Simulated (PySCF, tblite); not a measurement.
# C₄H₉AsBN: geometry, infrared bands, NMR shifts, spin-spin couplings, electronic excitations and core binding energies, part 2 of 3

tblite 0.8.0 and PySCF 2.14.0. Atoms count from 0. Earlier steps stand in the parts before.

## (5) NMR shieldings: PBE0/pcSseg-1

What the job is given:

```
{"job": {"kind": "nmr", "xc": "PBE0", "basis": "pcSseg-1"}, "charge": 0, "multiplicity": 1}
As     2.231404     0.942828     0.646310
B     -0.177163    -2.203928    -1.115173
N     -0.688948    -1.038778    -0.486133
C     -1.143174    -0.946309     0.825787
C     -1.511218     0.342689     1.077169
C     -1.275834     1.095690    -0.125140
C     -0.775498     0.228922    -1.053101
H      1.497674     1.856584     1.618578
H      2.259232     2.016404    -0.435535
H      3.596477     1.376648     1.178809
H     -0.149245    -3.230817    -0.485871
H      0.201038    -2.119407    -2.255882
H     -1.154720    -1.828792     1.461101
H     -1.906201     0.725396     2.016430
H     -1.459114     2.158256    -0.273312
H     -0.465500     0.386740    -2.083407
```

Method: GIAO PBE0/pcSseg-1 NMR shielding, non-relativistic, gas phase.

Standard output:

```text
coarse grid: 60600 points
cycle   1  E = -2472.4361574893  dE = -7.412e-02  |g| = 7.225e-01  |ddm| = 3.534e+00
cycle   2  E = -2472.4299315229  dE =  6.226e-03  |g| = 5.689e-01  |ddm| = 7.028e-01
cycle   3  E = -2472.4656842839  dE = -3.575e-02  |g| = 1.935e-01  |ddm| = 5.073e-01
cycle   4  E = -2472.4746494120  dE = -8.965e-03  |g| = 6.425e-02  |ddm| = 2.177e-01
cycle   5  E = -2472.4755343821  dE = -8.850e-04  |g| = 1.294e-02  |ddm| = 5.894e-02
cycle   6  E = -2472.4755719828  dE = -3.760e-05  |g| = 3.321e-03  |ddm| = 1.197e-02
cycle   7  E = -2472.4755740515  dE = -2.069e-06  |g| = 9.510e-04  |ddm| = 2.923e-03
final grid: 128456 points
cycle   8  E = -2472.4755371443  dE =  3.785e-08  |g| = 1.210e-03  |ddm| = 2.455e-03
cycle   9  E = -2472.4755369511  dE =  1.932e-07  |g| = 1.612e-03  |ddm| = 2.044e-03
cycle  10  E = -2472.4755374335  dE = -4.824e-07  |g| = 1.100e-04  |ddm| = 1.021e-03
cycle  11  E = -2472.4755374364  dE = -2.900e-09  |g| = 1.797e-05  |ddm| = 1.101e-04
cycle  12  E = -2472.4755374365  dE = -5.730e-11  |g| = 4.934e-06  |ddm| = 1.901e-05
converged SCF energy = -2472.4755374365

GIAO shielding tensors (ppm)
atom      isotropic    diamagn.    paramagn.     s11        s22        s33       span
  0 As    1896.821    2877.139    -980.317   1810.333   1928.838   1951.292    140.959
  1 B       53.155     195.213    -142.059      7.402     39.468    112.595    105.193
  2 N       27.274     326.654    -299.380   -100.231    -16.085    198.137    298.368
  3 C       49.070     251.830    -202.760    -38.530     61.787    123.954    162.484
  4 C       61.196     255.392    -194.196    -28.452     55.173    156.866    185.317
  5 C       61.075     255.682    -194.606    -28.787     54.255    157.758    186.545
  6 C       48.628     253.603    -204.976    -39.131     59.999    125.015    164.146
  7 H       29.451      29.757      -0.306     21.831     26.768     39.755     17.924
  8 H       29.285      29.595      -0.310     21.926     25.701     40.228     18.302
  9 H       29.360      28.208       1.152     22.095     23.204     42.781     20.685
 10 H       25.560      29.486      -3.926     23.932     25.052     27.695      3.762
 11 H       25.567      29.856      -4.290     23.792     24.990     27.918      4.126
 12 H       24.175      30.891      -6.717     21.676     24.823     26.025      4.348
 13 H       24.705      31.091      -6.387     22.864     25.159     26.091      3.227
 14 H       24.812      31.940      -7.128     23.381     24.757     26.299      2.917
 15 H       24.273      32.424      -8.150     22.397     24.501     25.921      3.524
```

Run time: 29 s. Hardware: 1 thread of Arm Neoverse V1, shared host; peak memory 0.98 GiB.

Shifts follow as δ = σ(reference) − σ, with reference shieldings (ppm) from runs at the same level and on the same kind of geometry: 1H TMS 31.27, 13C TMS 184.4, 15N NH3 265.7, 11B BF3·OEt2 100.7, 75As AsH3 1910. The references are single molecules in the gas phase, so shifts against H2O, NH3, PH3, H3PO4 or CFCl3 are not on the usual liquid scales and can be off by tens of ppm. Shifts against hydride references such as AlH4− lie on their own scale. Each atom is listed at this fixed geometry, with no averaging over motion; a spectrum would average atoms that exchange fast.

| atoms | σ (ppm) | δ (ppm) |
| --- | --- | --- |
| C6 | 48.6 | 135.8 |
| C3 | 49.1 | 135.3 |
| C5 | 61.1 | 123.3 |
| C4 | 61.2 | 123.2 |
| H12 | 24.17 | 7.09 |
| H15 | 24.27 | 6.99 |
| H13 | 24.70 | 6.56 |
| H14 | 24.81 | 6.45 |
| H10 | 25.56 | 5.71 |
| H11 | 25.57 | 5.70 |
| H8 | 29.29 | 1.98 |
| H9 | 29.36 | 1.91 |
| H7 | 29.45 | 1.82 |
| As0 | 1897 | 14 |
| B1 | 53.2 | 47.6 |
| N2 | 27.3 | 238.4 |

Charges from the same density, by scheme (e):

| atoms | Mulliken | IAO | Hirshfeld | ESP fit |
| --- | --- | --- | --- | --- |
| As0 | -0.14 | 0.07 | 0.09 | -0.05 |
| B1 | 0.21 | 0.05 | 0.15 | 0.09 |
| N2 | -0.55 | -0.13 | -0.06 | 0.21 |
| C3 | 0.15 | -0.09 | -0.02 | -0.37 |
| C4 | -0.16 | -0.20 | -0.08 | -0.08 |
| C5 | -0.16 | -0.20 | -0.08 | -0.28 |
| C6 | 0.14 | -0.09 | -0.02 | -0.21 |

Mayer bond orders: As0–B1 0.00, B1–N2 1.14, N2–C3 1.06, C3–C4 1.60, C4–C5 1.25, C5–C6 1.60, C6–N2 1.06.

Ring of atoms N2, C3, C4, C5, C6: NICS(0) -10.3, NICS(1) -10.0, NICS(1)zz -28.7 ppm (means of both faces).

## (6) Spin-spin couplings: B3LYP/pcSseg-1+pcJ-1

Same as in step 5 but for these lines:

```diff
@@ -1,2 +1,2 @@
-{"job": {"kind": "nmr", "xc": "PBE0", "basis": "pcSseg-1"}, "charge": 0, "multiplicity": 1}
+{"job": {"kind": "j", "xc": "B3LYP", "basis": "pcJ-1"}, "charge": 0, "multiplicity": 1}
 As     2.231404     0.942828     0.646310
```

With the program's defaults for keys left out, this is: B3LYP/pcJ-1 As:pcSseg-1 indirect spin-spin coupling, non-relativistic, gas phase.

Standard output:

```text
coarse grid: 60600 points
cycle   1  E = -2473.0907081751  dE = -1.486e-01  |g| = 7.895e-01  |ddm| = 3.405e+00
cycle   2  E = -2473.0739330316  dE =  1.678e-02  |g| = 6.674e-01  |ddm| = 7.233e-01
cycle   3  E = -2473.1259906423  dE = -5.206e-02  |g| = 2.276e-01  |ddm| = 5.702e-01
cycle   4  E = -2473.1382865837  dE = -1.230e-02  |g| = 8.018e-02  |ddm| = 2.415e-01
cycle   5  E = -2473.1396607962  dE = -1.374e-03  |g| = 2.065e-02  |ddm| = 7.190e-02
cycle   6  E = -2473.1397541756  dE = -9.338e-05  |g| = 4.633e-03  |ddm| = 1.600e-02
cycle   7  E = -2473.1397578479  dE = -3.672e-06  |g| = 1.324e-03  |ddm| = 4.002e-03
final grid: 128456 points
cycle   8  E = -2473.1396827021  dE =  1.939e-07  |g| = 1.780e-03  |ddm| = 3.096e-03
cycle   9  E = -2473.1396820996  dE =  6.025e-07  |g| = 2.553e-03  |ddm| = 3.032e-03
cycle  10  E = -2473.1396833510  dE = -1.251e-06  |g| = 2.185e-04  |ddm| = 1.584e-03
cycle  11  E = -2473.1396833617  dE = -1.077e-08  |g| = 3.850e-05  |ddm| = 1.855e-04
cycle  12  E = -2473.1396833621  dE = -3.170e-10  |g| = 1.495e-05  |ddm| = 4.925e-05
converged SCF energy = -2473.1396833621

Indirect spin-spin couplings (Hz)
  i      j    bonds     total        FC       PSO       DSO        SD
  1 B    2 N    1    -26.259   -28.834     2.942    -0.111    -0.257
  1 B    3 C    2      2.933     2.898     0.094    -0.063     0.004
  1 B    4 C    3      3.717     3.136     0.382    -0.131     0.330
  1 B    5 C    3      3.723     3.134     0.383    -0.129     0.335
  1 B    6 C    2      2.934     2.899     0.089    -0.060     0.005
  1 B    7 H    2     -0.101     0.056     0.165    -0.340     0.017
  1 B    8 H    2     -0.096    -0.002     0.084    -0.184     0.005
  1 B    9 H    2     -0.247     0.047     0.147    -0.446     0.006
  1 B   10 H    1    149.615   149.735    -1.196     0.631     0.444
  1 B   11 H    1    149.309   149.426    -1.198     0.638     0.442
  1 B   12 H    3      2.373     2.497    -0.058    -0.052    -0.014
  1 B   13 H    4      0.428     0.408     0.529    -0.510     0.001
  1 B   14 H    4      0.431     0.409     0.529    -0.508     0.001
  1 B   15 H    3      2.366     2.480    -0.064    -0.036    -0.014
  2 N    3 C    1    -11.266   -13.868     2.962    -0.121    -0.239
  2 N    4 C    2     -3.078    -3.145     0.208    -0.008    -0.133
  2 N    5 C    2     -3.112    -3.175     0.213    -0.009    -0.141
  2 N    6 C    1    -11.386   -13.985     2.962    -0.123    -0.239
  2 N    7 H    3      0.007    -0.005    -0.021     0.035    -0.002
  2 N    8 H    3      0.067     0.047    -0.019     0.036     0.003
  2 N    9 H    3     -0.088    -0.223    -0.062     0.196     0.001
  2 N   10 H    2     -2.598    -3.082     0.482    -0.001     0.004
  2 N   11 H    2     -2.572    -3.055     0.483    -0.003     0.004
  2 N   12 H    2     -6.181    -6.640     0.370     0.080     0.009
  2 N   13 H    3     -4.978    -5.013    -0.144     0.204    -0.024
  2 N   14 H    3     -4.949    -4.982    -0.144     0.201    -0.025
  2 N   15 H    2     -6.149    -6.602     0.371     0.073     0.010
  3 C    4 C    1     74.729    82.778    -8.303     0.254         -
  3 C    5 C    2      1.959     2.010    -0.065     0.015         -
  3 C    6 C    2      7.669     7.896    -0.231     0.003         -
  3 C    9 H    4     -0.175     0.130     0.131    -0.436         -
  3 C   10 H    3      5.748     5.747    -0.090     0.090         -
  3 C   11 H    3      7.571     7.606     0.336    -0.371         -
  3 C   12 H    1    199.182   198.112     0.063     1.007         -
  3 C   13 H    2      8.431     9.740    -0.947    -0.362         -
  3 C   14 H    3      7.482     7.604     0.407    -0.529         -
  3 C   15 H    3      5.785     5.918     0.440    -0.574         -
  4 C    5 C    1     54.975    59.351    -4.630     0.253         -
  4 C    6 C    2      1.992     2.035    -0.060     0.016         -
  4 C    7 H    5      0.540     0.297    -0.138     0.381         -
  4 C   11 H    4      0.759     0.786     0.290    -0.317         -
  4 C   12 H    2      8.825     9.932    -0.655    -0.452         -
  4 C   13 H    1    180.569   179.307     0.368     0.894         -
  4 C   14 H    2      5.144     5.815    -0.350    -0.321         -
  4 C   15 H    3      8.590     8.728     0.399    -0.538         -
  5 C    6 C    1     74.205    82.201    -8.258     0.262         -
  5 C    7 H    5      0.536     0.307    -0.129     0.358         -
  5 C    8 H    5      0.270     0.155    -0.078     0.193         -
  5 C    9 H    5      0.781     1.142     0.146    -0.507         -
  5 C   10 H    4      0.768     0.793     0.290    -0.315         -
  5 C   12 H    3      8.620     8.764     0.398    -0.542         -
  5 C   13 H    2      5.163     5.835    -0.349    -0.323         -
  5 C   14 H    1    180.463   179.192     0.352     0.919         -
  5 C   15 H    2      8.848     9.932    -0.659    -0.425         -
  6 C    8 H    4      0.373     0.251    -0.127     0.249         -
  6 C    9 H    4      0.629     1.024     0.151    -0.546         -
  6 C   10 H    3      7.595     7.627     0.334    -0.366         -
  6 C   11 H    3      5.749     5.740    -0.096     0.105         -
  6 C   12 H    3      5.798     5.930     0.442    -0.575         -
  6 C   13 H    3      7.490     7.607     0.410    -0.527         -
  6 C   14 H    2      8.520     9.805    -0.950    -0.336         -
  6 C   15 H    1    199.067   197.964     0.056     1.048         -
  7 H    8 H    2    -13.207   -12.522     0.571    -1.256         -
  7 H    9 H    2    -12.581   -11.895     0.647    -1.333         -
  7 H   10 H    3     -0.412     0.011     0.441    -0.864         -
  7 H   11 H    3     -0.539     0.077     0.508    -1.124         -
  7 H   13 H    6      0.740     0.000    -0.441     1.181         -
  7 H   14 H    6      0.782     0.119    -0.430     1.093         -
  7 H   15 H    5     -0.366    -0.011     0.464    -0.819         -
  8 H    9 H    2    -12.799   -12.172     0.655    -1.282         -
  8 H   10 H    3     -0.419     0.018     0.483    -0.919         -
  8 H   11 H    3     -0.075    -0.012     0.030    -0.094         -
  8 H   12 H    5     -0.750    -0.064     0.754    -1.440         -
  8 H   13 H    6     -0.348     0.025     0.492    -0.865         -
  8 H   14 H    6      0.510     0.026    -0.394     0.878         -
  8 H   15 H    5      0.622     0.054    -0.539     1.106         -
  9 H   10 H    3     -0.661     0.016     0.388    -1.064         -
  9 H   11 H    3     -0.737     0.045     0.380    -1.162         -
  9 H   12 H    5     -0.824     0.046     0.504    -1.375         -
  9 H   13 H    6     -0.882    -0.017     0.486    -1.351         -
  9 H   14 H    6     -1.202    -0.098     0.528    -1.632         -
  9 H   15 H    5     -1.047     0.232     0.571    -1.850         -
 10 H   11 H    2     10.310    10.292     1.845    -1.828         -
 10 H   14 H    5      0.854     0.923     1.220    -1.289         -
 10 H   15 H    4     -0.249    -0.208     1.189    -1.230         -
 11 H   12 H    4     -0.262    -0.208     1.197    -1.251         -
 11 H   13 H    5      0.854     0.924     1.221    -1.292         -
 12 H   13 H    3      3.844     3.987     0.821    -0.964         -
 12 H   14 H    4      1.150     1.225     1.999    -2.074         -
 12 H   15 H    4      2.141     2.189     2.104    -2.152         -
 13 H   14 H    3      3.579     3.607     0.773    -0.801         -
 13 H   15 H    4      1.172     1.242     1.999    -2.069         -
 14 H   15 H    3      3.855     3.940     0.795    -0.879         -
```

It took 2 min on 1 thread of Arm Neoverse V1, shared host; peak memory 1.3 GiB.

Couplings of 1 Hz or more, nine at most for each number of bonds (isotopes 11B, 13C, 1H, 15N):

| pair | bonds | J (Hz) | Fermi contact (Hz) | dihedral (°) |
| --- | --- | --- | --- | --- |
| C3–H12 | 1 | 199.2 | 198.1 | – |
| C6–H15 | 1 | 199.1 | 198.0 | – |
| C4–H13 | 1 | 180.6 | 179.3 | – |
| C5–H14 | 1 | 180.5 | 179.2 | – |
| B1–H10 | 1 | 149.6 | 149.7 | – |
| B1–H11 | 1 | 149.3 | 149.4 | – |
| C3–C4 | 1 | 74.7 | 82.8 | – |
| C5–C6 | 1 | 74.2 | 82.2 | – |
| C4–C5 | 1 | 55.0 | 59.4 | – |
| H7–H8 | 2 | -13.2 | -12.5 | – |
| H8–H9 | 2 | -12.8 | -12.2 | – |
| H7–H9 | 2 | -12.6 | -11.9 | – |
| H10–H11 | 2 | 10.3 | 10.3 | – |
| C5–H15 | 2 | 8.8 | 9.9 | – |
| C4–H12 | 2 | 8.8 | 9.9 | – |
| C6–H14 | 2 | 8.5 | 9.8 | – |
| C3–H13 | 2 | 8.4 | 9.7 | – |
| C3–C6 | 2 | 7.7 | 7.9 | – |
| C5–H12 | 3 | 8.6 | 8.8 | 180 |
| C4–H15 | 3 | 8.6 | 8.7 | -180 |
| C6–H10 | 3 | 7.6 | 7.6 | 179 |
| C3–H11 | 3 | 7.6 | 7.6 | -179 |
| C6–H13 | 3 | 7.5 | 7.6 | 180 |
| C3–H14 | 3 | 7.5 | 7.6 | -180 |
| C6–H12 | 3 | 5.8 | 5.9 | -180 |
| C3–H15 | 3 | 5.8 | 5.9 | 180 |
| C6–H11 | 3 | 5.7 | 5.7 | -2 |
| H12–H15 | 4 | 2.1 | 2.2 | – |
| H13–H15 | 4 | 1.2 | 1.2 | – |
| H12–H14 | 4 | 1.1 | 1.2 | – |

The spin-dipole term was solved for some atoms only; pairs without it lack that part.

The response was solved for the nuclei of B, C, H, N alone, so couplings that need other nuclei can be missing.

Quadrupole couplings from the field gradients of the same density:

| atom | isotope | eQq/h (MHz) | η |
| --- | --- | --- | --- |
| As0 | 75As | -178.7 | 0.03 |
| B1 | 11B | 4.510 | 0.23 |
| N2 | 14N | 1.637 | 0.22 |

(Continued in part 3 of 3.)
